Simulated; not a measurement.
# Ra2PCl (Ba2PCl-type): response to moved atoms and strain

How does Ra2PCl (Ba2PCl-type) push back when it is distorted? Each run changes the relaxed cell in one way. The cell was built by placing the elements on the sites of a structure type; the runs don't test whether it is the stable form.

Computed with an electronic-structure code (DFT PBE, scalar-relativistic, plane waves, PAW, unless a step's input says otherwise).

## 1. The starting structure

Symmetry: R-3m, No. 166, trigonal system. Conventional cell: a = 4.801 Å, b = 4.801 Å, c = 23.723 Å, α = 90.00°, β = 90.00°, γ = 120.00°. Around Ra (site symmetry 3m) lie 3 P at 3.28 Å and 3 Cl at 3.54 Å. Around P (site symmetry -3m) lie 6 Ra at 3.28 Å. Around Cl (site symmetry -3m) lie 6 Ra at 3.54 Å.

Structure file:

```cif
data_structure
_symmetry_space_group_name_H-M 'P 1'
_symmetry_Int_Tables_number 1
_cell_length_a 8.3793
_cell_length_b 8.3793
_cell_length_c 8.3793
_cell_angle_alpha 33.293
_cell_angle_beta 33.293
_cell_angle_gamma 33.293
_cell_volume 157.84
loop_
_atom_site_label
_atom_site_type_symbol
_atom_site_fract_x
_atom_site_fract_y
_atom_site_fract_z
_atom_site_occupancy
Ra1 Ra 0.24028 0.24028 0.24028 1
Ra2 Ra 0.75972 0.75972 0.75972 1
P1 P 0.50000 0.50000 0.50000 1
Cl1 Cl 0.00000 0.00000 0.00000 1
```

This cell comes from an earlier session at PBE: 39.459 Å³/atom at -0.01 GPa, on a 6×6×6 mesh.

The changes: atom 1 (Ra) moved 0.02 Å along x; atom 3 (P) moved 0.12 Å along x; strain e3 = -0.01, atoms carried along; strain e3 = +0.02, atoms carried along.

## 2. Atom 1 (Ra) moved 0.02 Å along x

input.yaml reads:

```yaml
crystal:
  lattice:
    - [2.4004093134, 1.3858769632, 7.9076307973]
    - [-2.4004093134, 1.3858769632, 7.9076307973]
    - [0.0, -2.7717539265, 7.9076307973]
  atoms:
    - { symbol: Ra, position: [0.2444496505, 0.2361177381, 0.2402836943] }
    - { symbol: Ra, position: [0.7597163057, 0.7597163057, 0.7597163057] }
    - { symbol: P, position: [0.5, 0.5, 0.5] }
    - { symbol: Cl, position: [0.0, 0.0, 0.0] }
basis:
  ecutwfc: 600
  ecutrho_ratio: 5
kpoints:
  mp_grid: { grid: [6, 6, 6] }
hamiltonian:
  xc: pbe
scf:
  occupations: { method: gaussian, width: 0.05 }
output:
  forces: true
  stress: true
  eigenvalues: true
```

Log (excerpt; [...] marks lines left out):

```text
Warning: RAYON_NUM_THREADS=2 ignored (pool sized by the plan → 2); use --threads N
[...]
Pseudopotentials: kind: paw
Pseudopotential: Ra, paw, valence charge 20, recommended cutoff 540 eV (normal), Ra.paw
Pseudopotential: P, paw, valence charge 5, recommended cutoff 420 eV (normal), P.paw
Pseudopotential: Cl, paw, valence charge 7, recommended cutoff 420 eV (normal), Cl.paw
Functional definition: PBE
[...]
Crystal: 4 atoms, lattice volume = 157.837 Å³
Basis set: ecut = 600 eV, 5311 PW (Γ), FFT grids on a1−a3, a2−a3, a3, exchange–correlation on 90×90×150 points (8 copies of the dense FFT grid, shifted against one another)
Bands: 32, of which v1, the nominal top of the filled ones, is band 26 counted from 1 (25 counted from 0)
Symmetry: 1 space group operations
Space group: P1 (ITA 1), of the structure as read, at distance tolerance 5.4e-5 Å
k-points: 112 of 216 (time reversal used)
[...]
SCF iter   1: F=—  HF=-32565.541603 eV  |F-HF|=—  |Δ(HF+E_count)|=         —  Δρ=8.24e-2  dr2=4.78e1  ethr=3.10e-3  ⟨swp⟩=9.7  Hψ=19906  notcnv=0  defer=2
[...]
SCF iter  12: F=-32557.798584 eV  HF=-32557.798584 eV  |F-HF|=1.07e-9  |Δ(HF+E_count)|=   3.21e-7  Δρ=3.55e-6  dr2=3.43e-8  ethr=1.92e-10  ⟨swp⟩=16.3  Hψ=22705  notcnv=0
[...]
SCF converged after 12 iterations
Free energy (F): -32557.798584 eV
[...]
E sigma→0 (E₀):  -32557.798584 eV
Fermi energy:    7.924351 eV
[...]
--- Forces (eV/Å), atoms counted from 1 ---
  atom   1  Ra    -0.03540517     0.00049923     0.00091361
  atom   2  Ra     0.00866746     0.00001426    -0.00028779
  atom   3  P      0.02448926    -0.00064147    -0.00076147
  atom   4  Cl     0.00223232     0.00012888     0.00013713
[...]
--- Stress (GPa, compression-positive) ---
       -0.011039      -0.024351      -0.064172
       -0.024351      -0.012073       0.001307
       -0.064172       0.001307      -0.013304
  P = ⅓ Tr σ = -0.0121 GPa (-0.121 kbar)
--- Band table (eV; the first three rows and the last of 112) ---
[...]
```

Wall time 1.9 min (2 threads of an x86-64 CPU, shared host); peak memory 1.2 GiB.

This gives: volume 39.459 Å³/atom, pressure -0.01 GPa, mesh gap 1.32 eV.

Forces on the atoms, as numbers:

```
atom  x (eV/Å)  y (eV/Å)  z (eV/Å)
 Ra1    -0.035     0.000     0.001
 Ra2     0.009     0.000     0.000
  P3     0.024    -0.001    -0.001
 Cl4     0.002     0.000     0.000
```

## 3. Atom 3 (P) moved 0.12 Å along x

Changes to input.yaml since step 2:

```diff
@@ -6,5 +6,5 @@
   atoms:
-    - { symbol: Ra, position: [0.2444496505, 0.2361177381, 0.2402836943] }
+    - { symbol: Ra, position: [0.2402836943, 0.2402836943, 0.2402836943] }
     - { symbol: Ra, position: [0.7597163057, 0.7597163057, 0.7597163057] }
-    - { symbol: P, position: [0.5, 0.5, 0.5] }
+    - { symbol: P, position: [0.524995737, 0.475004263, 0.5] }
     - { symbol: Cl, position: [0.0, 0.0, 0.0] }
```

Log (excerpt; [...] marks lines left out):

```text
Warning: RAYON_NUM_THREADS=2 ignored (pool sized by the plan → 2); use --threads N
[...]
[... 5 set-up lines as earlier in the session ...]
[...]
Crystal: 4 atoms, lattice volume = 157.837 Å³
Basis set: ecut = 600 eV, 5311 PW (Γ), FFT grids on a1−a3, a2−a3, a3, exchange–correlation on 90×90×150 points (8 copies of the dense FFT grid, shifted against one another)
Bands: 32, of which v1, the nominal top of the filled ones, is band 26 counted from 1 (25 counted from 0)
Symmetry: 2 space group operations
Space group: C2 (ITA 5), of the structure as read, at distance tolerance 5.4e-5 Å
k-points: 68 of 216 (time reversal used)
[...]
SCF iter   1: F=—  HF=-32565.530296 eV  |F-HF|=—  |Δ(HF+E_count)|=         —  Δρ=8.24e-2  dr2=4.78e1  ethr=3.10e-3  ⟨swp⟩=9.6  Hψ=12008  notcnv=0  defer=3
[...]
SCF iter  12: F=-32557.778209 eV  HF=-32557.778209 eV  |F-HF|=6.77e-10  |Δ(HF+E_count)|=   3.25e-7  Δρ=4.22e-6  dr2=3.72e-8  ethr=1.92e-10  ⟨swp⟩=16.4  Hψ=13822  notcnv=0
[...]
SCF converged after 12 iterations
Free energy (F): -32557.778209 eV
[...]
E sigma→0 (E₀):  -32557.778209 eV
Fermi energy:    7.920730 eV
[...]
--- Forces (eV/Å), atoms counted from 1 ---
  atom   1  Ra     0.14919690     0.02332704     0.02841591
  atom   2  Ra     0.14919690    -0.02332704    -0.02841591
  atom   3  P     -0.34758462     0.00000000     0.00000000
  atom   4  Cl     0.04933374     0.00000000     0.00000000
[...]
--- Stress (GPa, compression-positive) ---
        0.056096       0.000000       0.000000
        0.000000       0.017917       0.089813
        0.000000       0.089813       0.075722
  P = ⅓ Tr σ = 0.0499 GPa (0.499 kbar)
--- Band table (eV; the first three rows and the last of 68) ---
[...]
```

It took 73 s on 2 threads of an x86-64 CPU, shared host; peak memory 0.98 GiB.

In short: volume 39.459 Å³/atom, pressure 0.05 GPa, gap on the mesh 1.33 eV.

Forces on the atoms, as numbers:

```csv
atom,x (eV/Å),y (eV/Å),z (eV/Å)
Ra1,0.149,0.023,0.028
Ra2,0.149,-0.023,-0.028
P3,-0.348,0.000,0.000
Cl4,0.049,0.000,0.000
```

## 4. Strain e3 = -0.01, atoms carried along

input.yaml reads:

```yaml
crystal:
  lattice:
    - [2.4004093134, 1.3858769632, 7.8285544893]
    - [-2.4004093134, 1.3858769632, 7.8285544893]
    - [0.0, -2.7717539265, 7.8285544893]
  atoms:
    - { symbol: Ra, position: [0.2402836943, 0.2402836943, 0.2402836943] }
    - { symbol: Ra, position: [0.7597163057, 0.7597163057, 0.7597163057] }
    - { symbol: P, position: [0.5, 0.5, 0.5] }
    - { symbol: Cl, position: [0.0, 0.0, 0.0] }
basis:
  ecutwfc: 600
  ecutrho_ratio: 5
kpoints:
  mp_grid: { grid: [6, 6, 6] }
hamiltonian:
  xc: pbe
scf:
  occupations: { method: gaussian, width: 0.05 }
output:
  forces: true
  stress: true
  eigenvalues: true
```

Log (excerpt; [...] marks lines left out):

```text
Warning: RAYON_NUM_THREADS=2 ignored (pool sized by the plan → 2); use --threads N
[...]
[... 5 set-up lines as earlier in the session ...]
[...]
Crystal: 4 atoms, lattice volume = 156.258 Å³
Basis set: ecut = 600 eV, 5245 PW (Γ), FFT grids on a1−a3, a2−a3, a3, exchange–correlation on 90×90×150 points (8 copies of the dense FFT grid, shifted against one another)
Bands: 32, of which v1, the nominal top of the filled ones, is band 26 counted from 1 (25 counted from 0)
Symmetry: 12 space group operations
Space group: R-3m (ITA 166), of the structure as read, at distance tolerance 5.4e-5 Å
k-points: 32 of 216
[...]
SCF iter   1: F=—  HF=-32565.459172 eV  |F-HF|=—  |Δ(HF+E_count)|=         —  Δρ=8.11e-2  dr2=4.49e1  ethr=3.10e-3  ⟨swp⟩=9.5  Hψ=5620  notcnv=0  defer=1
[...]
SCF iter  12: F=-32557.796869 eV  HF=-32557.796869 eV  |F-HF|=1.10e-9  |Δ(HF+E_count)|=   1.71e-7  Δρ=2.81e-6  dr2=2.24e-8  ethr=1.92e-10  ⟨swp⟩=12.2  Hψ=5652  notcnv=0
[...]
SCF converged after 12 iterations
Free energy (F): -32557.796869 eV
[...]
E sigma→0 (E₀):  -32557.796869 eV
Fermi energy:    8.031883 eV
[...]
--- Forces (eV/Å), atoms counted from 1 ---
  atom   1  Ra     0.00000000    -0.00000000     0.06286092
  atom   2  Ra    -0.00000000     0.00000000    -0.06286092
  atom   3  P      0.00000000     0.00000000    -0.00000000
  atom   4  Cl     0.00000000    -0.00000000     0.00000000
[...]
--- Stress (GPa, compression-positive) ---
        0.209624       0.000000      -0.000000
        0.000000       0.209624      -0.000000
       -0.000000      -0.000000       0.436056
  P = ⅓ Tr σ = 0.2851 GPa (2.851 kbar)
--- Band table (eV; the first three rows and the last of 32) ---
[...]
```

Run time: 29 s. Hardware: 2 threads of an x86-64 CPU, shared host; peak memory 0.87 GiB.

In short: volume 39.065 Å³/atom, pressure 0.29 GPa, gap on the mesh 1.33 eV.

Forces on the atoms, as numbers:

```csv
atom,x (eV/Å),y (eV/Å),z (eV/Å)
Ra1,0.000,0.000,0.063
Ra2,0.000,0.000,-0.063
```

## 5. Strain e3 = +0.02, atoms carried along

Changes to input.yaml since step 4:

```diff
@@ -2,5 +2,5 @@
   lattice:
-    - [2.4004093134, 1.3858769632, 7.8285544893]
-    - [-2.4004093134, 1.3858769632, 7.8285544893]
-    - [0.0, -2.7717539265, 7.8285544893]
+    - [2.4004093134, 1.3858769632, 8.0657834132]
+    - [-2.4004093134, 1.3858769632, 8.0657834132]
+    - [0.0, -2.7717539265, 8.0657834132]
   atoms:
```

Log (excerpt; [...] marks lines left out):

```text
Warning: RAYON_NUM_THREADS=2 ignored (pool sized by the plan → 2); use --threads N
[...]
[... 5 set-up lines as earlier in the session ...]
[...]
Crystal: 4 atoms, lattice volume = 160.993 Å³
Basis set: ecut = 600 eV, 5397 PW (Γ), FFT grids on a1−a3, a2−a3, a3, exchange–correlation on 90×90×160 points (8 copies of the dense FFT grid, shifted against one another)
Bands: 32, of which v1, the nominal top of the filled ones, is band 26 counted from 1 (25 counted from 0)
[... 2 set-up lines as earlier in the session ...]
k-points: 32 of 216
[...]
SCF iter   1: F=—  HF=-32565.716202 eV  |F-HF|=—  |Δ(HF+E_count)|=         —  Δρ=8.53e-2  dr2=5.42e1  ethr=3.10e-3  ⟨swp⟩=9.5  Hψ=5610  notcnv=0  defer=2
[...]
SCF iter  12: F=-32557.789859 eV  HF=-32557.789859 eV  |F-HF|=4.15e-10  |Δ(HF+E_count)|=   4.78e-7  Δρ=4.58e-6  dr2=5.59e-8  ethr=1.92e-10  ⟨swp⟩=16.0  Hψ=6563  notcnv=0
[...]
SCF converged after 12 iterations
Free energy (F): -32557.789859 eV
[...]
E sigma→0 (E₀):  -32557.789859 eV
Fermi energy:    7.706474 eV
[...]
--- Forces (eV/Å), atoms counted from 1 ---
  atom   1  Ra     0.00000000     0.00000000    -0.12369671
  atom   2  Ra     0.00000000    -0.00000000     0.12369671
  atom   3  P     -0.00000000     0.00000000     0.00000000
  atom   4  Cl     0.00000000     0.00000000     0.00000000
[...]
--- Stress (GPa, compression-positive) ---
       -0.407622       0.000000       0.000000
        0.000000      -0.407622       0.000000
        0.000000       0.000000      -0.903075
  P = ⅓ Tr σ = -0.5728 GPa (-5.728 kbar)
--- Band table (eV; the first three rows and the last of 32) ---
[...]
```

It took 30 s on 2 threads of an x86-64 CPU, shared host; peak memory 0.9 GiB.

Result: volume 40.248 Å³/atom, pressure -0.57 GPa, gap on the mesh 1.25 eV.

Forces on the atoms, as numbers:

```csv
atom,x (eV/Å),y (eV/Å),z (eV/Å)
Ra1,0.000,0.000,-0.124
Ra2,0.000,0.000,0.124
```

## 6. The distortions side by side

| change | change of free energy (meV/atom) | largest force (eV/Å) | largest change of stress (GPa) |
| --- | --- | --- | --- |
| atom 1 (Ra) moved 0.02 Å along x | 0.09 | 0.035 | 0.06 |
| atom 3 (P) moved 0.12 Å along x | 5.18 | 0.348 | 0.09 |
| strain e3 = -0.01, atoms carried along | 0.52 | 0.063 | 0.45 |
| strain e3 = +0.02, atoms carried along | 2.27 | 0.124 | 0.89 |

Moving atom 1 by 0.02 Å meets a restoring force of 0.035 eV/Å along the move, a force constant of about 1.8 eV/Å². Moving atom 3 by 0.12 Å meets a restoring force of 0.348 eV/Å along the move, a force constant of about 2.9 eV/Å². The strain e3 = -0.01 changes that stress component by +0.45 GPa (compression positive), a ratio of 45 GPa; that is a secant over a finite strain with the atoms carried along, not the elastic constant. The strain e3 = +0.02 changes that stress component by -0.89 GPa (compression positive), a ratio of 44 GPa; that is a secant over a finite strain with the atoms carried along, not the elastic constant. Not one of these changes lowers the energy. No spin–orbit coupling, a notable omission for heavy elements.

Hardware used for the timed runs behind this: 2 threads of Arm Neoverse V2. The machines were shared, and the program was a development build.
